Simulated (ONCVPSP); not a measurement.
# Pseudopotential generation for Cm: ONCV, PBE

Aim: build the potential from the settings below, then test how well it stands in for the atom: other configurations, scattering, ghost states and the plane-wave cutoff that it needs.

Program: ONCVPSP 4.0.1.1 (patched build). Reference atom: PBE, scalar-relativistic, spherical and spin-unpolarised. All values are calculated.

## Step 1: Settings

Typed settings, in words:

| Quantity | Value |
| --- | --- |
| element | curium (Cm, Z = 96) |
| type | optimised norm-conserving Vanderbilt (ONCV) |
| frozen core | [Xe] 4f14 5d10 |
| valence charge | 18 |
| reference configuration | 5f7 6s2 6p6 6d1.5 7s1.5 |
| partial waves | 6s+7s: rc 2.15 bohr, ncon 4, nbas 8, qcut 7.3 1/bohr, 2 projectors; 6p: rc 1.85 bohr, ncon 4, nbas 7, qcut 4.7 1/bohr, 2 projectors, debl 2.1 Ha; 6d: rc 2.40 bohr, ncon 3, nbas 6, qcut 4.6 1/bohr, 2 projectors, debl 3 Ha; 5f: rc 1.40 bohr, ncon 4, nbas 9, qcut 11.3 1/bohr, 2 projectors, debl 0.5 Ha |
| local potential | polynomial inside 1.20 bohr (lpopt 3, dvloc0 1 Ha) |
| core correction | Teter function fitted to the true core (icmod 2), fcfact 0.55 |

The nodes and maxima of the atom's own shells, from an earlier all-electron run, set the scale for the radii.

All-electron outer shells of the reference configuration (PBE, scalar-relativistic, ld1.x):

```
shell  level (eV)  outermost node (bohr)  outermost maximum (bohr)
   5d     -120.65                   0.40                      0.73
   6s      -55.64                   0.72                      1.23
   6p      -25.57                   0.82                      1.49
   5f       -6.40                   0.40                      0.91
   7s       -4.39                   1.60                      3.27
   6d       -1.81                   0.98                      2.28
   7p       -1.08                   2.07                      4.88
```

## Step 2: The generation run

File Cm.dat:

```
# ATOM AND REFERENCE CONFIGURATION
# atsym  z   nc   nv     iexc    psfile
  Cm 96.00   13    5        4      upf
#
#   n    l    f
    1    0    2.00
    2    0    2.00
    2    1    6.00
    3    0    2.00
    3    1    6.00
    3    2   10.00
    4    0    2.00
    4    1    6.00
    4    2   10.00
    4    3   14.00
    5    0    2.00
    5    1    6.00
    5    2   10.00
    5    3    7.00
    6    0    2.00
    6    1    6.00
    6    2    1.50
    7    0    1.50
#
# PSEUDOPOTENTIAL AND OPTIMIZATION
# lmax
    3
#
#   l,   rc,      ep,       ncon, nbas, qcut
    0    2.15    0.00    4    8    7.30
    1    1.85    0.00    4    7    4.70
    2    2.40    0.00    3    6    4.60
    3    1.40    0.00    4    9   11.30
#
# LOCAL POTENTIAL
# lloc, lpopt,  rc(5),   dvloc0
    4    3    1.20    1.00
#
# VANDERBILT-KLEINMAN-BYLANDER PROJECTORs
# l, nproj, debl
    0    2    3.30
    1    2    2.10
    2    2    3.00
    3    2    0.50
#
# MODEL CORE CHARGE
# icmod, fcfact, rcfact
    2    0.55    1.15
#
# LOG DERIVATIVE ANALYSIS
# epsh1, epsh2, depsh
   -4.00    5.00    0.02
#
# OUTPUT GRID
# rlmax, drl
    6.00    0.01
#
# TEST CONFIGURATIONS
# ncnf
    4
# nvcnf
#   n    l    f
    5
    5    3    7.00
    6    0    2.00
    6    1    6.00
    6    2    1.00
    7    0    2.00
#
    5
    5    3    7.00
    6    0    2.00
    6    1    6.00
    6    2    1.00
    7    0    1.00
#
    5
    5    3    7.00
    6    0    2.00
    6    1    6.00
    6    2    1.00
    7    0    0.00
#
    5
    5    3    7.00
    6    0    2.00
    6    1    6.00
    6    2    2.00
    7    0    1.00
#
```

Command:

```
$ oncvpsp.x < Cm.dat > Cm.out
```

What the program wrote to Cm.out (without the consistency checks and plot data):

```text
ONCVPSP  (Optimized Norm-Conservinng Vanderbilt PSeudopotential)
scalar-relativistic version 4.0.1.1, modified

#   n    l    f        energy (Ha)
    1    0    2.00    -4.7401313E+03
    2    0    2.00    -9.0108207E+02
    2    1    6.00    -7.3587255E+02
    3    0    2.00    -2.3070535E+02
    3    1    6.00    -1.8535364E+02
    3    2   10.00    -1.4881882E+02
    4    0    2.00    -6.0341324E+01
    4    1    6.00    -4.5567998E+01
    4    2   10.00    -3.1672614E+01
    4    3   14.00    -1.7269887E+01
    5    0    2.00    -1.3742222E+01
    5    1    6.00    -9.0811277E+00
    5    2   10.00    -4.4338651E+00
    5    3    7.00    -2.3536673E-01
    6    0    2.00    -2.0445495E+00
    6    1    6.00    -9.3979415E-01
    6    2    1.50    -6.6365528E-02
    7    0    1.50    -1.6121537E-01

Reference configufation results
  iterations    29
  all-electron total energy (Ha)   -3.12256092D+04

Begin loop to  construct optimized pseudo wave functions
and semi-local pseudopoentials for all angular momenta

Calculating optimized projector #   1

 for l=   0

    Fraction of norm inside rc  0.955404
    Optimizing pswf for qcut=   7.31 a_B^-1,  ecut=  26.70 Ha
    Residual kinetic energy error=  2.72D-08 Ha

    Energy error per electron        Cutoff
         Ha          eV             Ha
         0.01000     0.27211       11.98
         0.00100     0.02721       15.56
         0.00010     0.00272       18.41
         0.00001     0.00027       21.01

Calculating optimized projector #   2

 for l=   0

    Fraction of norm inside rc  0.066394
    Optimizing pswf for qcut=   7.31 a_B^-1,  ecut=  26.70 Ha
    Residual kinetic energy error=  9.31D-09 Ha

    Energy error per electron        Cutoff
         Ha          eV             Ha
         0.01000     0.27211        9.61
         0.00100     0.02721       14.03
         0.00010     0.00272       17.61
         0.00001     0.00027       20.49

   Wellstate for l =  1  n =  8
     eigenvalue =   1.1602
     asymptotic potential =   1.6602
     half-point radius =  4.7398

Calculating optimized projector #   1

 for l=   1

    Fraction of norm inside rc  0.662168
    Optimizing pswf for qcut=   4.69 a_B^-1,  ecut=  11.02 Ha
    Residual kinetic energy error=  4.02D-03 Ha

    Energy error per electron        Cutoff
         Ha          eV             Ha
         0.01000     0.27211        8.85
         0.00100     0.02721       29.25
         0.00010     0.00272       41.96
         0.00001     0.00027       55.68

Calculating optimized projector #   2

 for l=   1

    Fraction of norm inside rc  0.071832
    Optimizing pswf for qcut=   4.69 a_B^-1,  ecut=  11.02 Ha
    Residual kinetic energy error=  3.25D-03 Ha

    Energy error per electron        Cutoff
         Ha          eV             Ha
         0.01000     0.27211        8.04
         0.00100     0.02721       14.02
         0.00010     0.00272       36.74
         0.00001     0.00027       46.60

   Wellstate for l =  2  n =  8
     eigenvalue =   2.9336
     asymptotic potential =   3.4336
     half-point radius =  3.7281

Calculating optimized projector #   1

 for l=   2

    Fraction of norm inside rc  0.327917
    Optimizing pswf for qcut=   4.61 a_B^-1,  ecut=  10.61 Ha
    Residual kinetic energy error=  3.02D-06 Ha

    Energy error per electron        Cutoff
         Ha          eV             Ha
         0.01000     0.27211        3.97
         0.00100     0.02721        5.54
         0.00010     0.00272        6.78
         0.00001     0.00027        7.97

Calculating optimized projector #   2

 for l=   2

    Fraction of norm inside rc  0.196418
    Optimizing pswf for qcut=   4.61 a_B^-1,  ecut=  10.61 Ha
    Residual kinetic energy error=  1.63D-04 Ha

    Energy error per electron        Cutoff
         Ha          eV             Ha
         0.01000     0.27211        6.68
         0.00100     0.02721        8.37
         0.00010     0.00272       11.64
         0.00001     0.00027       32.90

   Wellstate for l =  3  n =  6
     eigenvalue =   0.2646
     asymptotic potential =   0.7646
     half-point radius =  9.6114

Calculating optimized projector #   1

 for l=   3

    Fraction of norm inside rc  0.698609
    Optimizing pswf for qcut=  11.30 a_B^-1,  ecut=  63.85 Ha
    Residual kinetic energy error=  1.65D-05 Ha

    Energy error per electron        Cutoff
         Ha          eV             Ha
         0.01000     0.27211       45.05
         0.00100     0.02721       53.00
         0.00010     0.00272       59.02
         0.00001     0.00027       75.60

Calculating optimized projector #   2

 for l=   3

    Fraction of norm inside rc  0.014167
    Optimizing pswf for qcut=  11.30 a_B^-1,  ecut=  63.85 Ha
    Residual kinetic energy error=  5.16D-07 Ha

    Energy error per electron        Cutoff
         Ha          eV             Ha
         0.01000     0.27211       27.77
         0.00100     0.02721       40.23
         0.00010     0.00272       49.61
         0.00001     0.00027       56.61

Construct Vanderbilt / Kleinmman-Bylander projectors

B matrix Hermiticity error, ll=   0
   1   2    2.0680E-04

  Orthonormal projector coefficients  1.0968E+01  1.2828E+00

B matrix Hermiticity error, ll=   1
   1   2   -2.4176E-04

  Orthonormal projector coefficients  1.0242E+01  1.8391E+00

B matrix Hermiticity error, ll=   2
   1   2   -1.9978E-04

  Orthonormal projector coefficients  6.1345E+00  6.3766E-01

B matrix Hermiticity error, ll=   3
   1   2    3.5451E-05

  Orthonormal projector coefficients -7.1535E+00 -1.8957E+00

Model core correction analysis
  based on d2Exc/dn_idn_j

d2excae - all-electron derivatives

   -1.568892D-02   -1.533951D-02   -1.141031D-02   -3.735783D-03
   -1.947416D-03
   -1.533934D-02   -2.233024D-02   -1.757460D-02   -4.144310D-03
   -1.313842D-03
   -1.141012D-02   -1.757455D-02   -1.971660D-02   -8.667333D-03
   -3.144909D-03
   -3.735632D-03   -4.144203D-03   -8.667179D-03   -1.626330D-02
   -1.740164D-02
   -1.947075D-03   -1.313617D-03   -3.144046D-03   -1.739930D-02
   -2.393326D-02

d2excps - pseudofunction derivatives with no core correction

   -3.002156D-02   -2.419015D-02   -1.542043D-02   -4.279255D-03
   -2.724719D-03
   -2.419034D-02   -2.556084D-02   -1.915881D-02   -4.765024D-03
   -1.625746D-03
   -1.542047D-02   -1.915886D-02   -2.025623D-02   -8.906938D-03
   -3.306547D-03
   -4.279126D-03   -4.764946D-03   -8.906804D-03   -1.626643D-02
   -1.745897D-02
   -2.724433D-03   -1.625540D-03   -3.305675D-03   -1.745663D-02
   -2.397402D-02

rms 2nd derivative error    4.064234E-03

amplitude prefactor, scale prefactor
   13.1258    1.1453

d2excps - pseudofunction derivatives with core correction

   -1.746848D-02   -1.704134D-02   -1.276200D-02   -4.081095D-03
   -2.060727D-03
   -1.704120D-02   -2.080889D-02   -1.736176D-02   -4.643547D-03
   -1.204850D-03
   -1.276182D-02   -1.736169D-02   -1.970771D-02   -8.916193D-03
   -3.137388D-03
   -4.080946D-03   -4.643450D-03   -8.916040D-03   -1.628287D-02
   -1.744109D-02
   -2.060385D-03   -1.204620D-03   -3.136519D-03   -1.743875D-02
   -2.393485D-02

rms 2nd derivative error    7.983129E-04

Pseudoatom total energy  -96.211204

Diagnostic tests using Vanderbilt-Kleinman-Bylander pseudopotentials
  1 or more projectors used as specified by nproj input data

   l    rcore       rmatch      e in        delta e   norm test  slope test

   0   2.1554259   2.2208693  -2.0445495  -0.0000051   1.0001631   1.0001527
   0   2.1554259   2.2208693  -0.1612154   0.0000022   1.0000321   1.0000231

   1   1.8560239   1.9123768  -0.9397942  -0.0000066   1.0001033   1.0001185
   1   1.8560239   1.9123768   1.1602058   0.0000064   1.0004372   1.0004372

   2   2.4004725   2.4733561  -0.0663655   0.0000056   1.0000382   1.0002435
   2   2.4004725   2.4733561   2.9336345   0.0001056   1.0002549   1.0002549

   3   1.4011301   1.4436715  -0.2353667   0.0000017   1.0002331   1.0002119
   3   1.4011301   1.4436715   0.2646333  -0.0000120   1.0003936   1.0003936

 Testing for bound ghosts
   n   l    E NL Schr. Eq   E Basis Diag.   E Cutoff

   1   0       -2.044555       -2.044551     57.01
       0                       -1.488923     57.01  WARNING - GHOST(-)
   2   0       -0.161213       -0.135024     57.01

   2   1       -0.939801       -0.939663     64.54

   3   2       -0.066360       -0.058000     31.76

   4   3       -0.235365       -0.232207    251.42

 Testing for highly-localized positive-energy ghosts
       l    <radius>/rc     E Basis Diag.   E Cutoff

       1        0.895762        4.613161     64.54  WARNING - GHOST(+)

Test configuration 0

   n   l     f        eae           eps        diff
   1   0  2.0000-4740.13125140
   2   0  2.0000 -901.08206885
   2   1  6.0000 -735.87254949
   3   0  2.0000 -230.70535303
   3   1  6.0000 -185.35363625
   3   2 10.0000 -148.81881775
   4   0  2.0000  -60.34132372
   4   1  6.0000  -45.56799805
   4   2 10.0000  -31.67261438
   4   3 14.0000  -17.26988701
   5   0  2.0000  -13.74222170
   5   1  6.0000   -9.08112771
   5   2 10.0000   -4.43386505
   5   3  7.0000   -0.23536673   -0.23536502    1.71D-06
   6   0  2.0000   -2.04454953   -2.04455460   -5.06D-06
   6   1  6.0000   -0.93979415   -0.93980078   -6.63D-06
   6   2  1.5000   -0.06636553   -0.06635996    5.57D-06
   7   0  1.5000   -0.16121537   -0.16121314    2.23D-06

    Total energies and differences
      AE_ref= -3.12256092D+04  AE_tst= -3.12256092D+04  dif=  0.00D+00
      PS_ref= -9.62112045D+01  PS_tst= -9.62112045D+01  dif=  1.07D-12
      PSP excitation error= -1.07D-12

Test configuration 1

   n   l     f        eae           eps        diff
   1   0  2.0000-4740.14456048
   2   0  2.0000 -901.09617575
   2   1  6.0000 -735.88666350
   3   0  2.0000 -230.71916130
   3   1  6.0000 -185.36743884
   3   2 10.0000 -148.83270103
   4   0  2.0000  -60.35510509
   4   1  6.0000  -45.58179679
   4   2 10.0000  -31.68643659
   4   3 14.0000  -17.28367390
   5   0  2.0000  -13.75614870
   5   1  6.0000   -9.09517914
   5   2 10.0000   -4.44826456
   5   3  7.0000   -0.24988151   -0.24938668    4.95D-04
   6   0  2.0000   -2.05989006   -2.05959745    2.93D-04
   6   1  6.0000   -0.95364642   -0.95372393   -7.75D-05
   6   2  1.0000   -0.07374954   -0.07386030   -1.11D-04
   7   0  2.0000   -0.16635620   -0.16631417    4.20D-05

    Total energies and differences
      AE_ref= -3.12256092D+04  AE_tst= -3.12256561D+04  dif= -4.68D-02
      PS_ref= -9.62112045D+01  PS_tst= -9.62580512D+01  dif= -4.68D-02
      PSP excitation error=  2.46D-05

Test configuration 2

   n   l     f        eae           eps        diff
   1   0  2.0000-4740.38169311
   2   0  2.0000 -901.33230017
   2   1  6.0000 -736.12279464
   3   0  2.0000 -230.95495246
   3   1  6.0000 -185.60323064
   3   2 10.0000 -149.06846491
   4   0  2.0000  -60.59098764
   4   1  6.0000  -45.81767896
   4   2 10.0000  -31.92229946
   4   3 14.0000  -17.51950372
   5   0  2.0000  -13.99198447
   5   1  6.0000   -9.33104959
   5   2 10.0000   -4.68413929
   5   3  7.0000   -0.48560175   -0.48539204    2.10D-04
   6   0  2.0000   -2.29636862   -2.29619350    1.75D-04
   6   1  6.0000   -1.18986085   -1.18988387   -2.30D-05
   6   2  1.0000   -0.28776700   -0.28782629   -5.93D-05
   7   0  1.0000   -0.36333840   -0.36330463    3.38D-05

    Total energies and differences
      AE_ref= -3.12256092D+04  AE_tst= -3.12253936D+04  dif=  2.16D-01
      PS_ref= -9.62112045D+01  PS_tst= -9.59954693D+01  dif=  2.16D-01
      PSP excitation error= -9.64D-05

Test configuration 3

   n   l     f        eae           eps        diff
   1   0  2.0000-4740.65808961
   2   0  2.0000 -901.60723908
   2   1  6.0000 -736.39774501
   3   0  2.0000 -231.22917734
   3   1  6.0000 -185.87745222
   3   2 10.0000 -149.34267322
   4   0  2.0000  -60.86531688
   4   1  6.0000  -46.09200579
   4   2 10.0000  -32.19659781
   4   3 14.0000  -17.79373307
   5   0  2.0000  -14.26617465
   5   1  6.0000   -9.60530148
   5   2 10.0000   -4.95844782
   5   3  7.0000   -0.75912381   -0.75922130   -9.75D-05
   6   0  2.0000   -2.57127841   -2.57120181    7.66D-05
   6   1  6.0000   -1.46269050   -1.46262484    6.57D-05
   6   2  1.0000   -0.53375787   -0.53370432    5.35D-05

    Total energies and differences
      AE_ref= -3.12256092D+04  AE_tst= -3.12249220D+04  dif=  6.87D-01
      PS_ref= -9.62112045D+01  PS_tst= -9.55236854D+01  dif=  6.88D-01
      PSP excitation error= -3.16D-04

Test configuration 4

   n   l     f        eae           eps        diff
   1   0  2.0000-4740.12015905
   2   0  2.0000 -901.07022527
   2   1  6.0000 -735.86069966
   3   0  2.0000 -230.69376785
   3   1  6.0000 -185.34205592
   3   2 10.0000 -148.80716412
   4   0  2.0000  -60.32975728
   4   1  6.0000  -45.55641455
   4   2 10.0000  -31.66100847
   4   3 14.0000  -17.25831264
   5   0  2.0000  -13.73050304
   5   1  6.0000   -9.06929016
   5   2 10.0000   -4.42169830
   5   3  7.0000   -0.22304561   -0.22357109   -5.25D-04
   6   0  2.0000   -2.03144922   -2.03180936   -3.60D-04
   6   1  6.0000   -0.92801792   -0.92803350   -1.56D-05
   6   2  2.0000   -0.06042210   -0.06036481    5.73D-05
   7   0  1.0000   -0.15709160   -0.15716157   -7.00D-05

    Total energies and differences
      AE_ref= -3.12256092D+04  AE_tst= -3.12255614D+04  dif=  4.78D-02
      PS_ref= -9.62112045D+01  PS_tst= -9.61632741D+01  dif=  4.79D-02
      PSP excitation error= -9.46D-05
```

Run time: 9.1 s. Hardware: 1 thread of Neoverse-N1, shared host.

Partial waves on a coarse radial grid (AE all-electron, PS pseudo):

```tsv
r (bohr)	5f AE	5f PS
0.120	-0.2851	0.0029
0.240	-0.4848	0.0405
0.360	-0.1557	0.1659
0.480	0.3010	0.3922
0.600	0.6578	0.6627
0.720	0.8680	0.8860
0.840	0.9577	1.0011
0.960	0.9673	1.0086
1.080	0.9301	0.9509
1.200	0.8686	0.8731
1.320	0.7965	0.7965
1.440	0.7220	0.7218
1.560	0.6495	0.6494
1.680	0.5815	0.5814
1.800	0.5190	0.5189
1.920	0.4625	0.4624
2.040	0.4118	0.4117
2.160	0.3666	0.3665
2.280	0.3265	0.3264
2.400	0.2910	0.2909
2.520	0.2596	0.2595
2.640	0.2318	0.2318
2.760	0.2073	0.2072
2.880	0.1856	0.1856
3.000	0.1664	0.1664
3.120	0.1494	0.1494
```

Densities times 4π (e/bohr³); a dash where the program caps the true core:

```tsv
r (bohr)	pseudo valence	true core	model core
0.120	0.1259	–	131.3
0.360	2.194	–	101.6
0.600	10.61	112.6	60
0.840	13.4	36.36	26.22
1.080	9.469	8.232	7.962
1.320	6.271	1.645	1.469
1.560	3.936	0.3198	0.1109
1.800	2.234	0.06214	1.332e-05
2.040	1.226	0.01222	0.002657
2.280	0.6864	0.002432	0.0002395
2.520	0.4032	0.0004895	8.861e-05
2.760	0.2523	9.977e-05	7.443e-05
3.000	0.1683	2.056e-05	1.074e-07
```

## Step 3: Transferability, from the output's test configurations

The tests as a table, with energies relative to 5f7 6s2 6p6 6d1.5 7s1.5.

```tsv
valence configuration	charge	ΔE all-electron (eV)	error AE − PS (meV)
5f7 6s2 6p6 6d1 7s2	0	-1.274	+0.7
5f7 6s2 6p6 6d1 7s1	+1	5.868	-2.6
5f7 6s2 6p6 6d1 7s0	+2	18.700	-8.6
5f7 6s2 6p6 6d2 7s1	0	1.302	-2.6
```

## Step 4: Logarithmic derivatives

Taken from the files of the generation run. The phase is arctan(r·R′/R) of the radial function R, unwrapped, with energies in Ha. A pole is an energy at which the radial function vanishes at the test radius. The pseudo phase is shifted by a multiple of π to meet the all-electron one at the reference energy. Levels narrower than the energy grid can be missing from the poles. The last column is the largest difference on the grid between −0.5 and +0.5 Ha.

| channel | radius (bohr) | reference (Ha) | poles AE | poles PS | window around the reference with phases within 0.05 rad (Ha) | largest difference near zero (rad) |
| --- | --- | --- | --- | --- | --- | --- |
| s | 2.18 | -0.16 | -1.79, 4.11 | -1.79, -1.48, 4.06 | above -1.5 | 0.000 |
| p | 1.88 | -0.94 | 0.56 | 0.56, 4.43 | below 3.3 | 0.000 |
| d | 2.43 | -0.07 | 1.02 | 1.02 | the whole range | 0.001 |
| f | 1.42 | -0.24 | 1.15 | 1.15 | the whole range | 0.000 |

Phases (rad) along the scan:

```tsv
E (Ha)	d AE	d PS	f AE	f PS
-3.98	1.394	1.392	1.207	1.207
-3.50	1.378	1.377	1.165	1.165
-3.02	1.357	1.357	1.105	1.105
-2.54	1.330	1.329	1.013	1.013
-2.06	1.290	1.289	0.858	0.858
-1.58	1.223	1.222	0.552	0.552
-1.10	1.089	1.087	-0.077	-0.077
-0.62	0.679	0.678	-0.806	-0.806
-0.14	-0.695	-0.695	-1.200	-1.200
0.34	-1.330	-1.331	-1.396	-1.396
0.82	-1.521	-1.521	-1.513	-1.513
1.30	-1.629	-1.630	-1.595	-1.595
1.78	-1.732	-1.734	-1.662	-1.662
2.26	-1.897	-1.899	-1.724	-1.724
2.74	-2.424	-2.424	-1.789	-1.789
3.22	-3.933	-3.936	-1.865	-1.865
3.70	-4.399	-4.405	-1.965	-1.965
4.18	-4.540	-4.549	-2.114	-2.112
4.66	-4.609	-4.627	-2.361	-2.357
```

## Step 5: Plane-wave cutoff and ghosts

From the same output: the cutoffs (Ha) at which the residual kinetic energy of the hardest occupied pseudo-wave falls to 1 and 0.1 mHa per electron are 53 Ha and 59 Ha.

The program's own ghost test: GHOST(-) flagged for s at -40.5 eV; GHOST(+) flagged for p at 125.5 eV.

Cutoff (Ha) at which the first wave of each channel reaches a given error (Ha per electron):

```tsv
error	s	p	d	f
1.0e-02	12.0	8.8	4.0	45.1
3.2e-03	13.8	11.9	4.8	49.4
1.0e-03	15.6	29.2	5.5	53.0
3.2e-04	17.1	37.9	6.2	56.3
1.0e-04	18.4	42.0	6.8	59.0
3.2e-05	19.7	45.4	7.4	62.7
1.0e-05	21.0	55.7	8.0	75.6
```

## Step 6: What came out

| quantity | value |
| --- | --- |
| cutoffs for 1 and 0.1 mHa per electron, occupied waves | 53 Ha and 59 Ha |
| bound ghosts | s at -40.52 eV |
| GHOST(+) flags | p at 126 eV |
| largest test error (AE − PS) | -8.6 meV, for 5f7 6s2 6p6 6d1 7s0 |
| largest phase difference near zero energy, channels read | 0.001 rad |
| rms error of d²Exc/dn², without and with the model core | 4.06 and 0.80 mHa |

**Reading.** A bound ghost (s) makes it unfit for use: electrons can fall into a state that the atom doesn't have. By total energies transferability is good: the largest error is 8.6 meV on 18.7 eV, for 5f7 6s2 6p6 6d1 7s0. Atomic tests can pass in spite of a ghost, since they solve only for the levels asked. It counts as hard, with 53 Ha needed at the looser tolerance. At the looser tolerance the 5f wave is the slowest; 6p needs 29 Ha. Near zero energy the phases of the channels with partial waves agree within 0.001 rad. The program also flags highly localised states, GHOST(+) (p).
